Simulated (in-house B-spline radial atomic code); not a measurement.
# Nd: a fraction of an electron moved 4d → 4f

Aim: the energy of Nd as a fraction of an electron is moved 4d → 4f, to see how far it bends away from a straight line.

Method: non-relativistic LDA (Slater, VWN5), spin-polarised, spherical fractional occupations, point nucleus, basis-set limit. Code: in-house B-spline radial atomic code version 1.

## 1. The atom as given

```
element       : neodymium (Z = 60)
charge        : 0
electrons     : 60
configuration : [Xe] 4f4 6s2
Hamiltonian   : non-relativistic
nucleus       : point
```

The outer shells:

[Xe] 4f4 6s2
```
[Xe] core
4f [↑ ][↑ ][↑ ][↑ ][  ][  ][  ]
6s [↑↓]
```

Where spins are not typed, each open shell is filled with up spins first.

## 2. The start, at fraction 0

Settings of the run:

```ini
Z = 60
electrons = 60.0
configuration = [Xe] 4f4 6s2
hamiltonian = nr
method = lda,vwn
spin_polarised = True
```

Results of the run (chosen fields of its result record, rounded):

```text
status: converged
scf [iteration, energy, orbital gradient]:
  - [1, -9262.68615748, 0.596]
  - [2, -9263.5738559, 0.736]
  - [3, -9279.98114733, 0.0936]
  - [4, -9280.35560762, 0.0332]
  - [5, -9280.39255946, 0.0247]
  - [6, -9280.40440204, 0.00413]
  - [7, -9280.40546992, 0.00197]
  - [8, -9280.40566909, 0.000116]
  - [9, -9280.40566944, 6.16e-06]
  - [10, -9280.40566944, 6.59e-07]
  - [11, -9280.40566944, 4.43e-08]
energy [hartree]: {"total": -9280.40566944, "kinetic": 9276.15732409, "nuclear": -22004.0005812, "coulomb": 3655.80694419, "xc": -208.369356478}
orbitals [hartree, bohr; first row names the columns]:
  - ["name", "occ", "eps", "<r>", "<r^2>", "<1/r>", "r_max", "density_at_nucleus", "spin_orbit_zeta"]
  - ["1s up", 1.0, -1509.683, 0.025317, 0.0008569, 59.42, 0.016781, 67428.0, "-"]
  - ["1s down", 1.0, -1509.683, 0.025317, 0.0008569, 59.42, 0.016781, 67428.0, "-"]
  - ["2s up", 1.0, -236.5971, 0.10818, 0.01373, 13.753, 0.092191, 7206.6, "-"]
  - ["2s down", 1.0, -236.59516, 0.10818, 0.013729, 13.753, 0.09219, 7206.8, "-"]
  - ["2p up", 3.0, -224.33524, 0.091838, 0.010236, 13.78, 0.071814, "-", 11.218]
  - ["2p down", 3.0, -224.33411, 0.091837, 0.010236, 13.78, 0.071814, "-", 11.218]
  - ["3s up", 1.0, -51.167373, 0.28199, 0.090632, 5.1276, 0.25875, 1486.3, "-"]
  - ["3s down", 1.0, -51.115875, 0.28185, 0.090538, 5.1307, 0.25867, 1488.2, "-"]
  - ["3p up", 3.0, -45.79542, 0.27168, 0.085361, 5.0659, 0.24559, "-", 2.2128]
  - ["3p down", 3.0, -45.747958, 0.27152, 0.085257, 5.0692, 0.24551, "-", 2.2158]
  - ["3d up", 5.0, -35.752987, 0.24268, 0.069226, 4.957, 0.19704, "-", 0.32502]
  - ["3d down", 5.0, -35.717548, 0.24249, 0.06911, 4.96, 0.19695, "-", 0.3255]
  - ["4s up", 1.0, -10.038839, 0.64044, 0.46262, 2.1743, 0.59519, 345.29, "-"]
  - ["4s down", 1.0, -9.9279139, 0.64042, 0.46262, 2.1742, 0.595, 345.17, "-"]
  - ["4p up", 3.0, -8.0058959, 0.6585, 0.49293, 2.0809, 0.60347, "-", 0.4793]
  - ["4p down", 3.0, -7.8952785, 0.65854, 0.49307, 2.0805, 0.60325, "-", 0.47902]
  - ["4d up", 5.0, -4.4152752, 0.70647, 0.57898, 1.8716, 0.61842, "-", 0.057779]
  - ["4d down", 5.0, -4.3057422, 0.70704, 0.58022, 1.8704, 0.61817, "-", 0.057687]
  - ["5s up", 1.0, -1.3578015, 1.5503, 2.7048, 0.84753, 1.388, 57.984, "-"]
  - ["5s down", 1.0, -1.3006225, 1.5681, 2.769, 0.83622, 1.3982, 56.021, "-"]
  - ["5p up", 3.0, -0.81702053, 1.7559, 3.5055, 0.74299, 1.5235, "-", 0.065635]
  - ["5p down", 3.0, -0.7713392, 1.785, 3.6265, 0.72928, 1.5403, "-", 0.062505]
  - ["4f up", 4.0, -0.21420006, 1.0151, 1.3829, 1.3186, 0.64557, "-", 0.0047279]
  - ["6s up", 1.0, -0.1279772, 4.5674, 23.636, 0.27405, 3.9046, 5.3912, "-"]
  - ["6s down", 1.0, -0.12302846, 4.6571, 24.571, 0.26852, 3.9847, 5.1232, "-"]
sum_r [bohr^k]: {"-1": 366.7333, "1": 44.76256, "2": 91.76213}
density_at_nucleus [bohr^-3]: 153058.7
spin_density_at_nucleus [bohr^-3]: 0.2306275
mass_velocity [hartree]: -1072.563
darwin [hartree]: 768.1744
```

It took 0.23 s on 1 thread, shared host.

## 3. 0.125 electron moved 4d → 4f

Settings of the run:

```ini
Z = 60
electrons = 60.0
configuration = [Kr] 4d9.875 4f4.125 5s2 5p6 6s2
hamiltonian = nr
method = lda,vwn
spin_polarised = True
```

Results of the run:

```text
status: converged
iterations: 11
energy [hartree]: {"total": -9279.89454118, "kinetic": 9275.64772362, "nuclear": -22002.261228, "coulomb": 3655.07011358, "xc": -208.351150411}
orbitals [hartree, bohr; first row names the columns]:
  - ["name", "occ", "eps", "<r>"]
  - ["1s up", 1.0, -1509.7126, 0.025317]
  - ["1s down", 1.0, -1509.7125, 0.025317]
  - ["2s up", 1.0, -236.62501, 0.10818]
  - ["2s down", 1.0, -236.62065, 0.10818]
  - ["2p up", 3.0, -224.36403, 0.091837]
  - ["2p down", 3.0, -224.361, 0.091835]
  - ["3s up", 1.0, -51.182906, 0.28198]
  - ["3s down", 1.0, -51.127931, 0.28183]
  - ["3p up", 3.0, -45.81146, 0.27167]
  - ["3p down", 3.0, -45.76063, 0.2715]
  - ["3d up", 5.0, -35.771005, 0.24266]
  - ["3d down", 5.0, -35.732201, 0.24246]
  - ["4s up", 1.0, -10.051609, 0.64032]
  - ["4s down", 1.0, -9.931258, 0.64033]
  - ["4p up", 3.0, -8.0184187, 0.65832]
  - ["4p down", 3.0, -7.8984946, 0.65843]
  - ["4d up", 5.0, -4.4271382, 0.70611]
  - ["4d down", 4.875, -4.3086297, 0.70683]
  - ["4f up", 4.125, -0.22213778, 1.0097]
  - ["5s up", 1.0, -1.3600541, 1.5491]
  - ["5s down", 1.0, -1.3002908, 1.568]
  - ["5p up", 3.0, -0.8185797, 1.7543]
  - ["5p down", 3.0, -0.77099483, 1.7849]
  - ["6s up", 1.0, -0.12805714, 4.5653]
  - ["6s down", 1.0, -0.12295629, 4.6581]
sum_r [bohr^k]: {"-1": 366.7044, "1": 44.76718, "2": 91.74546}
energy_minus_base [hartree]: 0.511128256
```

Run time: 0.12 s. Hardware: 1 thread, shared host.

energy_minus_base is the energy less that of the reference run.

## 4. 0.25 electron moved 4d → 4f

Settings of the run:

```ini
Z = 60
electrons = 60.0
configuration = [Kr] 4d9.75 4f4.25 5s2 5p6 6s2
hamiltonian = nr
method = lda,vwn
spin_polarised = True
```

Results of the run:

```text
status: converged
iterations: 11
energy [hartree]: {"total": -9279.38405095, "kinetic": 9275.13884024, "nuclear": -22000.5300096, "coulomb": 3654.34139613, "xc": -208.334277684}
orbitals [hartree, bohr; first row names the columns]:
  - ["name", "occ", "eps", "<r>"]
  - ["1s up", 1.0, -1509.742, 0.025317]
  - ["1s down", 1.0, -1509.7418, 0.025317]
  - ["2s up", 1.0, -236.65275, 0.10818]
  - ["2s down", 1.0, -236.64598, 0.10818]
  - ["2p up", 3.0, -224.39266, 0.091836]
  - ["2p down", 3.0, -224.38772, 0.091834]
  - ["3s up", 1.0, -51.198247, 0.28198]
  - ["3s down", 1.0, -51.13978, 0.28181]
  - ["3p up", 3.0, -45.827309, 0.27166]
  - ["3p down", 3.0, -45.773097, 0.27148]
  - ["3d up", 5.0, -35.788834, 0.24264]
  - ["3d down", 5.0, -35.746655, 0.24243]
  - ["4s up", 1.0, -10.064233, 0.64019]
  - ["4s down", 1.0, -9.9344114, 0.64024]
  - ["4p up", 3.0, -8.0307999, 0.65815]
  - ["4p down", 3.0, -7.9015256, 0.65831]
  - ["4d up", 5.0, -4.4388709, 0.70574]
  - ["4d down", 4.75, -4.3113458, 0.70662]
  - ["4f up", 4.25, -0.23001164, 1.0046]
  - ["5s up", 1.0, -1.3622787, 1.5479]
  - ["5s down", 1.0, -1.2999377, 1.5679]
  - ["5p up", 3.0, -0.82012046, 1.7527]
  - ["5p down", 3.0, -0.77063862, 1.7848]
  - ["6s up", 1.0, -0.12813736, 4.5632]
  - ["6s down", 1.0, -0.12288472, 4.659]
sum_r [bohr^k]: {"-1": 366.6755, "1": 44.77174, "2": 91.72948}
energy_minus_base [hartree]: 1.02161848
```

Wall time 0.12 s (1 thread, shared host).

## 5. 0.375 electron moved 4d → 4f

Settings of the run:

```ini
Z = 60
electrons = 60.0
configuration = [Kr] 4d9.625 4f4.375 5s2 5p6 6s2
hamiltonian = nr
method = lda,vwn
spin_polarised = True
```

Results of the run:

```text
status: converged
iterations: 11
energy [hartree]: {"total": -9278.87421203, "kinetic": 9274.63068767, "nuclear": -21998.8066894, "coulomb": 3653.62052781, "xc": -208.318738148}
orbitals [hartree, bohr; first row names the columns]:
  - ["name", "occ", "eps", "<r>"]
  - ["1s up", 1.0, -1509.7714, 0.025317]
  - ["1s down", 1.0, -1509.771, 0.025317]
  - ["2s up", 1.0, -236.68034, 0.10818]
  - ["2s down", 1.0, -236.67115, 0.10817]
  - ["2p up", 3.0, -224.42113, 0.091835]
  - ["2p down", 3.0, -224.41429, 0.091833]
  - ["3s up", 1.0, -51.2134, 0.28197]
  - ["3s down", 1.0, -51.151429, 0.28179]
  - ["3p up", 3.0, -45.842971, 0.27165]
  - ["3p down", 3.0, -45.785366, 0.27145]
  - ["3d up", 5.0, -35.806481, 0.24262]
  - ["3d down", 5.0, -35.760915, 0.2424]
  - ["4s up", 1.0, -10.076716, 0.64007]
  - ["4s down", 1.0, -9.9373784, 0.64015]
  - ["4p up", 3.0, -8.0430439, 0.65799]
  - ["4p down", 3.0, -7.9043754, 0.6582]
  - ["4d up", 5.0, -4.4504772, 0.70539]
  - ["4d down", 4.625, -4.3138944, 0.70642]
  - ["4f up", 4.375, -0.237823, 0.99973]
  - ["5s up", 1.0, -1.3644765, 1.5468]
  - ["5s down", 1.0, -1.2995639, 1.5678]
  - ["5p up", 3.0, -0.82164364, 1.7511]
  - ["5p down", 3.0, -0.77027105, 1.7848]
  - ["6s up", 1.0, -0.12821784, 4.5612]
  - ["6s down", 1.0, -0.12281366, 4.66]
sum_r [bohr^k]: {"-1": 366.6468, "1": 44.77626, "2": 91.71416}
energy_minus_base [hartree]: 1.53145741
```

Wall time 0.12 s (1 thread, shared host).

## 6. 0.5 electron moved 4d → 4f

Settings of the run:

```ini
Z = 60
electrons = 60.0
configuration = [Kr] 4d9.5 4f4.5 5s2 5p6 6s2
hamiltonian = nr
method = lda,vwn
spin_polarised = True
```

Results of the run:

```text
status: converged
iterations: 11
energy [hartree]: {"total": -9278.36503739, "kinetic": 9274.12327957, "nuclear": -21997.0910438, "coulomb": 3652.90725885, "xc": -208.304532007}
orbitals [hartree, bohr; first row names the columns]:
  - ["name", "occ", "eps", "<r>"]
  - ["1s up", 1.0, -1509.8005, 0.025317]
  - ["1s down", 1.0, -1509.8001, 0.025317]
  - ["2s up", 1.0, -236.70778, 0.10818]
  - ["2s down", 1.0, -236.69616, 0.10817]
  - ["2p up", 3.0, -224.44947, 0.091834]
  - ["2p down", 3.0, -224.44072, 0.091831]
  - ["3s up", 1.0, -51.228372, 0.28196]
  - ["3s down", 1.0, -51.162882, 0.28178]
  - ["3p up", 3.0, -45.858453, 0.27164]
  - ["3p down", 3.0, -45.797442, 0.27143]
  - ["3d up", 5.0, -35.82395, 0.2426]
  - ["3d down", 5.0, -35.774988, 0.24238]
  - ["4s up", 1.0, -10.089062, 0.63995]
  - ["4s down", 1.0, -9.9401628, 0.64006]
  - ["4p up", 3.0, -8.055155, 0.65782]
  - ["4p down", 3.0, -7.907048, 0.65809]
  - ["4d up", 5.0, -4.4619613, 0.70504]
  - ["4d down", 4.5, -4.3162791, 0.70622]
  - ["4f up", 4.5, -0.2455732, 0.99503]
  - ["5s up", 1.0, -1.3666485, 1.5456]
  - ["5s down", 1.0, -1.2991702, 1.5677]
  - ["5p up", 3.0, -0.82315006, 1.7495]
  - ["5p down", 3.0, -0.76989255, 1.7848]
  - ["6s up", 1.0, -0.12829855, 4.5592]
  - ["6s down", 1.0, -0.12274306, 4.661]
sum_r [bohr^k]: {"-1": 366.6182, "1": 44.78074, "2": 91.69946}
energy_minus_base [hartree]: 2.04063205
```

Wall time 0.12 s (1 thread, shared host).

## 7. 0.625 electron moved 4d → 4f

Settings of the run:

```ini
Z = 60
electrons = 60.0
configuration = [Kr] 4d9.375 4f4.625 5s2 5p6 6s2
hamiltonian = nr
method = lda,vwn
spin_polarised = True
```

Results of the run:

```text
status: converged
iterations: 11
energy [hartree]: {"total": -9277.85653977, "kinetic": 9273.61662937, "nuclear": -21995.382862, "coulomb": 3652.20135263, "xc": -208.291659795}
orbitals [hartree, bohr; first row names the columns]:
  - ["name", "occ", "eps", "<r>"]
  - ["1s up", 1.0, -1509.8296, 0.025317]
  - ["1s down", 1.0, -1509.829, 0.025317]
  - ["2s up", 1.0, -236.73508, 0.10817]
  - ["2s down", 1.0, -236.72101, 0.10817]
  - ["2p up", 3.0, -224.47766, 0.091833]
  - ["2p down", 3.0, -224.46699, 0.09183]
  - ["3s up", 1.0, -51.243168, 0.28195]
  - ["3s down", 1.0, -51.174147, 0.28176]
  - ["3p up", 3.0, -45.87376, 0.27163]
  - ["3p down", 3.0, -45.80933, 0.27141]
  - ["3d up", 5.0, -35.841246, 0.24258]
  - ["3d down", 5.0, -35.788877, 0.24235]
  - ["4s up", 1.0, -10.101275, 0.63983]
  - ["4s down", 1.0, -9.9427686, 0.63998]
  - ["4p up", 3.0, -8.0671371, 0.65765]
  - ["4p down", 3.0, -7.909547, 0.65798]
  - ["4d up", 5.0, -4.4733268, 0.70469]
  - ["4d down", 4.375, -4.3185031, 0.70603]
  - ["4f up", 4.625, -0.25326351, 0.99051]
  - ["5s up", 1.0, -1.368796, 1.5445]
  - ["5s down", 1.0, -1.2987572, 1.5677]
  - ["5p up", 3.0, -0.82464049, 1.7479]
  - ["5p down", 3.0, -0.76950352, 1.7848]
  - ["6s up", 1.0, -0.12837948, 4.5572]
  - ["6s down", 1.0, -0.12267286, 4.662]
sum_r [bohr^k]: {"-1": 366.5897, "1": 44.78518, "2": 91.68535}
energy_minus_base [hartree]: 2.54912967
```

Wall time 0.12 s (1 thread, shared host).

## 8. 0.75 electron moved 4d → 4f

Settings of the run:

```ini
Z = 60
electrons = 60.0
configuration = [Kr] 4d9.25 4f4.75 5s2 5p6 6s2
hamiltonian = nr
method = lda,vwn
spin_polarised = True
```

Results of the run:

```text
status: converged
iterations: 11
energy [hartree]: {"total": -9277.34873164, "kinetic": 9273.11075025, "nuclear": -21993.6819443, "coulomb": 3651.50258471, "xc": -208.280122357}
orbitals [hartree, bohr; first row names the columns]:
  - ["name", "occ", "eps", "<r>"]
  - ["1s up", 1.0, -1509.8585, 0.025317]
  - ["1s down", 1.0, -1509.8579, 0.025317]
  - ["2s up", 1.0, -236.76223, 0.10817]
  - ["2s down", 1.0, -236.74573, 0.10817]
  - ["2p up", 3.0, -224.50571, 0.091832]
  - ["2p down", 3.0, -224.49313, 0.091828]
  - ["3s up", 1.0, -51.257793, 0.28194]
  - ["3s down", 1.0, -51.185228, 0.28174]
  - ["3p up", 3.0, -45.888896, 0.27162]
  - ["3p down", 3.0, -45.821036, 0.27139]
  - ["3d up", 5.0, -35.858376, 0.24256]
  - ["3d down", 5.0, -35.80259, 0.24232]
  - ["4s up", 1.0, -10.113359, 0.63971]
  - ["4s down", 1.0, -9.9451989, 0.6399]
  - ["4p up", 3.0, -8.078994, 0.65749]
  - ["4p down", 3.0, -7.9118756, 0.65788]
  - ["4d up", 5.0, -4.4845772, 0.70435]
  - ["4d down", 4.25, -4.3205694, 0.70584]
  - ["4f up", 4.75, -0.26089517, 0.98616]
  - ["5s up", 1.0, -1.3709199, 1.5434]
  - ["5s down", 1.0, -1.2983256, 1.5677]
  - ["5p up", 3.0, -0.82611564, 1.7464]
  - ["5p down", 3.0, -0.76910433, 1.7848]
  - ["6s up", 1.0, -0.12846061, 4.5552]
  - ["6s down", 1.0, -0.12260301, 4.663]
sum_r [bohr^k]: {"-1": 366.5614, "1": 44.78958, "2": 91.67182}
energy_minus_base [hartree]: 3.0569378
```

It took 0.12 s on 1 thread, shared host.

## 9. 0.875 electron moved 4d → 4f

Settings of the run:

```ini
Z = 60
electrons = 60.0
configuration = [Kr] 4d9.125 4f4.875 5s2 5p6 6s2
hamiltonian = nr
method = lda,vwn
spin_polarised = True
```

Results of the run:

```text
status: converged
iterations: 11
energy [hartree]: {"total": -9276.84162528, "kinetic": 9272.60565519, "nuclear": -21991.9881017, "coulomb": 3650.81074203, "xc": -208.26992084}
orbitals [hartree, bohr; first row names the columns]:
  - ["name", "occ", "eps", "<r>"]
  - ["1s up", 1.0, -1509.8873, 0.025317]
  - ["1s down", 1.0, -1509.8866, 0.025317]
  - ["2s up", 1.0, -236.78924, 0.10817]
  - ["2s down", 1.0, -236.7703, 0.10817]
  - ["2p up", 3.0, -224.53363, 0.09183]
  - ["2p down", 3.0, -224.51913, 0.091827]
  - ["3s up", 1.0, -51.272251, 0.28194]
  - ["3s down", 1.0, -51.19613, 0.28172]
  - ["3p up", 3.0, -45.903867, 0.2716]
  - ["3p down", 3.0, -45.832566, 0.27137]
  - ["3d up", 5.0, -35.875343, 0.24254]
  - ["3d down", 5.0, -35.81613, 0.24229]
  - ["4s up", 1.0, -10.125318, 0.63959]
  - ["4s down", 1.0, -9.9474571, 0.63982]
  - ["4p up", 3.0, -8.0907294, 0.65733]
  - ["4p down", 3.0, -7.9140369, 0.65778]
  - ["4d up", 5.0, -4.4957158, 0.70401]
  - ["4d down", 4.125, -4.3224809, 0.70566]
  - ["4f up", 4.875, -0.26846937, 0.98197]
  - ["5s up", 1.0, -1.3730211, 1.5423]
  - ["5s down", 1.0, -1.297876, 1.5676]
  - ["5p up", 3.0, -0.8275762, 1.7449]
  - ["5p down", 3.0, -0.76869535, 1.7849]
  - ["6s up", 1.0, -0.12854193, 4.5532]
  - ["6s down", 1.0, -0.12253345, 4.6641]
sum_r [bohr^k]: {"-1": 366.5331, "1": 44.79394, "2": 91.65884}
energy_minus_base [hartree]: 3.56404416
```

It took 0.12 s on 1 thread, shared host.

## 10. 1 electron moved 4d → 4f

Settings of the run:

```ini
Z = 60
electrons = 60.0
configuration = [Kr] 4d9 4f5 5s2 5p6 6s2
hamiltonian = nr
method = lda,vwn
spin_polarised = True
```

Results of the run:

```text
status: converged
iterations: 11
energy [hartree]: {"total": -9276.33523276, "kinetic": 9272.10135697, "nuclear": -21990.3011551, "coulomb": 3650.12562204, "xc": -208.261056678}
orbitals [hartree, bohr; first row names the columns]:
  - ["name", "occ", "eps", "<r>"]
  - ["1s up", 1.0, -1509.916, 0.025317]
  - ["1s down", 1.0, -1509.9151, 0.025317]
  - ["2s up", 1.0, -236.81611, 0.10817]
  - ["2s down", 1.0, -236.79472, 0.10817]
  - ["2p up", 3.0, -224.56142, 0.091829]
  - ["2p down", 3.0, -224.54499, 0.091825]
  - ["3s up", 1.0, -51.286548, 0.28193]
  - ["3s down", 1.0, -51.206859, 0.2817]
  - ["3p up", 3.0, -45.918677, 0.27159]
  - ["3p down", 3.0, -45.843923, 0.27135]
  - ["3d up", 5.0, -35.892152, 0.24252]
  - ["3d down", 5.0, -35.829503, 0.24226]
  - ["4s up", 1.0, -10.137155, 0.63947]
  - ["4s down", 1.0, -9.9495461, 0.63974]
  - ["4p up", 3.0, -8.1023466, 0.65717]
  - ["4p down", 3.0, -7.9160338, 0.65768]
  - ["4d up", 5.0, -4.5067459, 0.70368]
  - ["4d down", 4.0, -4.3242403, 0.70548]
  - ["4f up", 5.0, -0.27598728, 0.97792]
  - ["5s up", 1.0, -1.3751007, 1.5412]
  - ["5s down", 1.0, -1.2974088, 1.5676]
  - ["5p up", 3.0, -0.82902283, 1.7434]
  - ["5p down", 3.0, -0.76827691, 1.7849]
  - ["6s up", 1.0, -0.12862344, 4.5513]
  - ["6s down", 1.0, -0.12246415, 4.6651]
sum_r [bohr^k]: {"-1": 366.505, "1": 44.79827, "2": 91.64638}
energy_minus_base [hartree]: 4.07043668
```

Wall time 0.12 s (1 thread, shared host).

## 11. Results

| fraction | energy change (eV) | less the straight line (eV) | level 4d down (eV) | level 4f up (eV) | sum of <r²> (bohr²) |
| --- | --- | --- | --- | --- | --- |
| 0 | 0.0000 | 0.0000 | -117.17 | -5.829 | 91.762 |
| 0.125 | 13.9085 | 0.0632 | -117.24 | -6.045 | 91.745 |
| 0.25 | 27.7997 | 0.1091 | -117.32 | -6.259 | 91.729 |
| 0.375 | 41.6731 | 0.1372 | -117.39 | -6.471 | 91.714 |
| 0.5 | 55.5284 | 0.1473 | -117.45 | -6.682 | 91.699 |
| 0.625 | 69.3654 | 0.1390 | -117.51 | -6.892 | 91.685 |
| 0.75 | 83.1835 | 0.1118 | -117.57 | -7.099 | 91.672 |
| 0.875 | 96.9826 | 0.0656 | -117.62 | -7.305 | 91.659 |
| 1 | 110.7622 | 0.0000 | -117.67 | -7.510 | 91.646 |

**Reading.** From fraction 0 to 1 the energy changes by 110.762 eV. It bulges over the straight line by up to 0.15 eV (at 0.5). Slater's transition state, the slope from the orbital energies at fraction 0.5 (Janak's theorem), gives 110.770 eV for the whole step.
